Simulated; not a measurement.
Predict the output of the script below (unnamed code's Python interface).

The script, `c2h5fsi_ip.py`:
```python
"""Vertical ionisation energy of C2H5FSi."""

import dft as az

SETTINGS = {
    "basis": "def2-SVP",
    "xc": "PBE",
    "vdw": "d4",
}


def energy_of(molecule, charge=0, unpaired=0):
    calc = (
        molecule.calculation()
        .basis(gaussian=SETTINGS["basis"])
        .functional(SETTINGS["xc"], dispersion=SETTINGS["vdw"])
    )
    if charge:
        calc = calc.charge(charge)
    if unpaired:
        calc = calc.spin("collinear", total=unpaired)
    return calc.run(threads=1).report["free_energy_ev"]

geometry_ang = [
    ("F", [-1.4816, 0.9297, 1.0263]),
    ("C", [-0.7937, 0.5539, -0.0804]),
    ("C", [0.651, 0.582, 0.055]),
    ("Si", [-0.0597, -1.1261, -0.1037]),
    ("H", [-1.2357, 0.9395, -0.9999]),
    ("H", [1.1012, 0.7676, 1.0482]),
    ("H", [1.3207, 0.8433, -0.778]),
    ("H", [0.4, -1.6929, -1.3832]),
    ("H", [0.1863, -1.8433, 1.1986]),
]
molecule = az.Crystal.molecule()
for symbol, xyz in geometry_ang:
    molecule = molecule.atom(symbol, xyz)

# total-energy differences at one geometry
parent = energy_of(molecule, 0, 0)
cation = energy_of(molecule, 1, 1)
print(f"E(N)   = {parent:.5f} eV")
print(f"E(N-1) = {cation:.5f} eV  (1 unpaired)")
print(f"vertical ionisation energy {cation - parent:.3f} eV")
```

`python c2h5fsi_ip.py` gives:
```text
E(N)   = -12732.35519 eV
E(N-1) = -12723.59286 eV  (1 unpaired)
vertical ionisation energy 8.762 eV
```

At this unrelaxed geometry removing an electron costs 8.76 eV.

Total energies depend on the basis set; only differences at equal settings carry meaning. The geometry is a force-field or estimated start, not a minimum of this method, and the basis set is short of its limit. All parts are taken at fixed geometry, without zero-point energy. At an unrelaxed start these energies can be a whole eV from those at the minimum, and a small affinity can change sign. Wall time of the script: 5.9 s on 1 thread of Arm Neoverse V1 (shared host), peak memory 0.2 GiB.
